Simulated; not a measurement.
# HfSiMo: what a guessed cell relaxes into, part 2 of 2

Where does this trial cell of HfSiMo go when cell and atoms are let free?

DFT PBE, scalar-relativistic, plane waves, PAW.

## 4. Spin check on a coarse mesh

File input.yaml:

```yaml
crystal:
  lattice:
    - [3.7254931647, 0.0, 0.0]
    - [0.0, 3.7254931647, 0.0]
    - [0.0, 0.0, 5.158173518]
  atoms:
    - { symbol: Hf, position: [0.0, 0.0, 0.5] }
    - { symbol: Si, position: [0.0, 0.0, 0.0] }
    - { symbol: Mo, position: [0.5, 0.5, 0.5], spin: 1.0 }
basis:
  ecutwfc: 420
kpoints:
  mp_grid: { grid: [6, 6, 4] }
hamiltonian:
  xc: pbe
scf:
  occupations: { method: gaussian, width: 0.1 }
  lower_state_search: "off"
output:
  forces: true
  stress: true
  eigenvalues: true
  populations: true
magnetization:
  spin_polarized: true
```

Started as:

```sh
$ dft run input.yaml --threads 1 --pin off --max-ram 2560MiB --backend cpu --events-out ev --progress --plain --runs-dir out
```

The program printed (excerpt; [...] marks lines left out):

```text
[...]
SCF converged after 20 iterations
Magnetization: -0.0000 μB (22.0000 up, 22.0000 down)
Absolute magnetization: 0.0000 μB (∫|ρ↑−ρ↓|, with the PAW one-centre terms)
Spin contamination: 0.0000 ħ² per cell (⟨S²⟩ above its minimum at these occupations)
Per-site moments (μB) at R_I (Å): [(6.574009062816624e-7, 1.0638732880875), (4.848467546484128e-7, 1.0638732880875), (-9.077884848434554e-6, 1.0866576105096943)]
Free energy (F): -21308.974701 eV
[...]
E sigma→0 (E₀):  -21308.968168 eV
Entropy (-TS):   -0.013066 eV (-4.355 meV/atom)
Fermi energy:    11.485830 eV
[...]
--- Forces (eV/Å), atoms counted from 1 ---
  atom   1  Hf     0.00000000     0.00000000     0.00000000
  atom   2  Si    -0.00000000     0.00000000     0.00000000
  atom   3  Mo     0.00000000    -0.00000000    -0.00000000
[...]
--- Stress (GPa, compression-positive) ---
        0.078206      -0.000000      -0.000000
       -0.000000       0.078206       0.000000
       -0.000000       0.000000       0.001132
  P = ⅓ Tr σ = 0.0525 GPa (0.525 kbar)
--- Band table (eV; the first three rows and the last of 60) ---
  k-point 0 ↑: bands = ["-49.5139", "-48.9259", "-23.2289", "-23.1528", "-23.1528", "-18.2410", "-18.1141", "-18.1141", "0.5482", "0.5482", "0.5660", "0.5701", "0.5833", "0.5906", "0.5906", "3.0995", "7.6848", "7.7965", "8.9922", "10.2626", "10.8215", "10.8215", "12.1295", "13.4933", [...]
--- Löwdin populations: 3 sites ---
  site symbol       q [e]    m [muB]
     0     Hf     25.8801     0.0000
     1     Si      4.0758     0.0000
     2     Mo     13.9424    -0.0000
  spilling = 0.002311 (of n_electrons = 44.000000)
```

It took 19 s on 1 thread of Intel Xeon at 2.70GHz, shared host; peak memory 0.44 GiB.

By site:

| atom | Löwdin electrons |
| --- | --- |
| Hf1 | 25.88 |
| Si2 | 4.08 |
| Mo3 | 13.94 |

The same cell is solved with trial moments on Mo. The largest site moment that stays is 0.00 μB and the cell's total 0.00 μB. The workflow keeps spin only above 0.25 μB on a site, so the next run goes without spin.

## 5. Full relaxation

The end of the coarse run is made exact in the group found at a tolerance of 0.06 Å and reduced to its primitive cell.

File input.yaml:

```yaml
crystal:
  lattice:
    - [3.7254931647, 0.0, 0.0]
    - [0.0, 3.7254931647, 0.0]
    - [0.0, 0.0, 5.158173518]
  atoms:
    - { symbol: Hf, position: [0.0, 0.0, 0.5] }
    - { symbol: Si, position: [0.0, 0.0, 0.0] }
    - { symbol: Mo, position: [0.5, 0.5, 0.5] }
basis:
  ecutwfc: 420
kpoints:
  mp_grid: { grid: [12, 12, 10] }
hamiltonian:
  xc: pbe
scf:
  occupations: { method: gaussian, width: 0.1 }
output:
  forces: true
  stress: true
  eigenvalues: true
relax:
  adjacent_minimum: "off"
  f_tol: 0.01
  max_steps: 80
  cell: { stress_tol: 0.05 }
```

Started as:

```sh
$ dft run input.yaml --threads 1 --pin off --max-ram 2560MiB --backend cpu --events-out ev --progress --plain --runs-dir out
```

The program printed (excerpt; [...] marks lines left out):

```text
Warning: RAYON_NUM_THREADS=1 ignored (pool sized by the plan → 1); use --threads N
[...]
[... 5 set-up lines as earlier in the session ...]
[...]
Crystal: 3 atoms, lattice volume = 71.592 Å³
Basis set: ecut = 420 eV, 1417 PW (Γ), exchange–correlation on 50×50×72 points (8 copies of the dense FFT grid, shifted against one another)
Bands: 27, of which v1, the nominal top of the filled ones, is band 22 counted from 1 (21 counted from 0)
[... 1 set-up line as earlier in the session ...]
Space group: P4/mmm (ITA 123), of the structure as read, at distance tolerance 4.2e-5 Å
k-points: 168 of 1440
[...]
--- Stress (GPa, compression-positive) ---
       -0.000631      -0.000000      -0.000000
       -0.000000      -0.000631      -0.000000
       -0.000000      -0.000000      -0.000974
  P = ⅓ Tr σ = -0.0007 GPa (-0.007 kbar)
--- Band table (eV; the first three rows and the last of 168) ---
[... band rows left out ...]
[...]
--- Relaxed structure (3 steps of the walk, 3 accepted, 1 SCFs on fresh bases) ---
  F+E_penalty+E_count = -21308.97345718 eV   max|allowed force component| = 1.594e-29 eV/Å   (the final SCF, on the basis selected at the relaxed cell)
  cell:  # Å, volume = 71.3611 Å³
    - [3.7211746627303435, -4.103930909645996e-34, 5.529506909838815e-33]
    - [-3.239945454983681e-34, 3.7211746627303435, -7.441595464778953e-35]
    - [7.655941065785144e-33, -1.030334480862823e-34, 5.15349221303754]
  atoms:
    - { symbol: Hf, position: [3.099554954725034e-35, 1.2494718547990032e-34, 0.5] }
    - { symbol: Si, position: [-9.42269333968381e-36, 7.324805710484087e-35, 1.3126443763686463e-35] }
    - { symbol: Mo, position: [0.5000000000000001, 0.5000000000000001, 0.5] }
```

Wall time 87 s (1 thread of Intel Xeon at 2.70GHz, shared host); peak memory 0.58 GiB.

Step by step:

```csv
step,E - E(step 1) (eV/cell),largest force component (eV/Å),pressure (GPa),volume (Å³)
1,0.0000,0.0000,-0.26,71.59
2,-0.0002,0.0000,0.18,71.20
3,-0.0002,0.0000,0.00,71.36
4,-0.0002,0.0000,0.00,71.36
```

Step 1 is the start. Step 4 repeats the geometry before it on a plane-wave basis chosen anew for that cell, so its energy need not be comparable with the rows above.

|  | before | after | change |
| --- | --- | --- | --- |
| a (Å) | 3.725 | 3.721 | -0.1 % |
| b (Å) | 3.725 | 3.721 | -0.1 % |
| c (Å) | 5.158 | 5.153 | -0.1 % |
| volume (Å³/atom) | 23.86 | 23.79 | -0.3 % |
| shortest distance (Å) | 2.579 | 2.577 | -0.1 % |
| space group (0.01 Å) | P4/mmm | P4/mmm | same |

The run keeps the 16 symmetry operations of the start, so it could not have lowered the symmetry.

## 6. Changed: mp_grid.grid [15, 15, 12], n_extra_bands 1, dr2_threshold 1.0e-09

File input.yaml:

```yaml
crystal:
  lattice:
    - [3.7211746627, 0.0, 0.0]
    - [0.0, 3.7211746627, 0.0]
    - [0.0, 0.0, 5.153492213]
  atoms:
    - { symbol: Hf, position: [0.0, 0.0, 0.5] }
    - { symbol: Si, position: [0.0, 0.0, 0.0] }
    - { symbol: Mo, position: [0.5, 0.5, 0.5] }
basis:
  ecutwfc: 420
kpoints:
  mp_grid: { grid: [15, 15, 12] }
hamiltonian:
  xc: pbe
scf:
  occupations: { method: gaussian, width: 0.1 }
  n_extra_bands: 1
  convergence: { dr2_threshold: 1.0e-09 }
output:
  forces: true
  eigenvalues: true
  stress: true
```

Started as:

```sh
$ dft run input.yaml --threads 1 --pin off --max-ram 2560MiB --backend cpu --events-out ev --progress --plain --runs-dir out
```

The program printed (excerpt; [...] marks lines left out):

```text
Warning: output.stress: scf.convergence.dr2_threshold = 1e-9 eV is looser than the 3e-10 eV advised for a printed stress (1e-10 eV for each atom of the cell: 3). What an SCF threshold leaves in a stress goes as its square root, and in the free energy as the threshold itself, and one [...]
Warning: RAYON_NUM_THREADS=1 ignored (pool sized by the plan → 1); use --threads N
scf.n_extra_bands = 1 over 22 filled bands (N_el = 44.0): the run solves 23 bands
[...]
[... 5 set-up lines as earlier in the session ...]
[...]
Crystal: 3 atoms, lattice volume = 71.361 Å³
Basis set: ecut = 420 eV, 1401 PW (Γ), exchange–correlation on 50×50×72 points (8 copies of the dense FFT grid, shifted against one another)
[...]
SCF iter  11: F=-21308.972034 eV  HF=-21308.972034 eV  |F-HF|=5.86e-10  |Δ(HF+E_count)|=  4.33e-10  Δρ=7.28e-7  dr2=7.23e-10  ethr=2.27e-12  ⟨swp⟩=4.0  Hψ=21303  notcnv=0
the search or the solves at the SCF's close seem to have found levels that the self-consistency loop had missed (the run counts 1). By its estimate they hold 1.58e-5 electrons. The energies and the density leave them out; if the run goes on with those levels, later outputs use occupations [...]
SCF converged after 11 iterations
Free energy (F): -21308.972034 eV
[...]
E sigma→0 (E₀):  -21308.962319 eV
Entropy (-TS):   -0.019430 eV (-6.477 meV/atom)
Fermi energy:    11.581334 eV
[...]
--- Forces (eV/Å), atoms counted from 1 ---
  atom   1  Hf    -0.00000000    -0.00000000     0.00000000
  atom   2  Si    -0.00000000     0.00000000     0.00000000
  atom   3  Mo     0.00000000     0.00000000     0.00000000
[...]
--- Stress (GPa, compression-positive) ---
        0.017582       0.000000       0.000000
        0.000000       0.017582       0.000000
        0.000000       0.000000      -0.085848
  P = ⅓ Tr σ = -0.0169 GPa (-0.169 kbar)
--- Band table (eV; the first three rows and the last of 252) ---
[... band rows left out ...]
[...]
```

Run time: 32 s. Hardware: 1 thread of Intel Xeon at 2.70GHz, shared host; peak memory 0.61 GiB.

| run | ending | energy change | pressure (GPa) | gap (eV) | force (eV/Å) | cycles | time |
| --- | --- | --- | --- | --- | --- | --- | --- |
| step 5 | converged | 0 | 0.0 | 0.00 | 0.00 | - | 87 s |
| variant | converged | +0.5 meV/atom | 0.0 | 0.00 | 0.00 | 11 | 32 s |

Changing the k-point mesh, band count and convergence setting hardly moves the energy: +0.5 meV/atom.

## 7. Outcome

What follows sums up all 2 parts. Changes of volume or cell count from the first structure of part 1.

| quantity | value |
| --- | --- |
| symmetry at the end (tolerance 0.05 Å) | space group P4/mmm (No. 123) |
| conventional cell | a = 3.721 Å, b = 3.721 Å, c = 5.153 Å, α = 90.00°, β = 90.00°, γ = 90.00° |
| volume | 23.79 Å³/atom |
| energy over the elements | +1.41 eV/atom |
| gap on the mesh | none (metal) |

In words: The space group P4/mmm (No. 123) is kept, and the volume per atom grows by 25.4 % from the first guess. With a positive formation energy it can't be a ground state. No finished test with a distortion of lower symmetry is shown, so the end may be a saddle point. The runs treat Hf without spin-orbit coupling. Other magnetic orders were not searched.
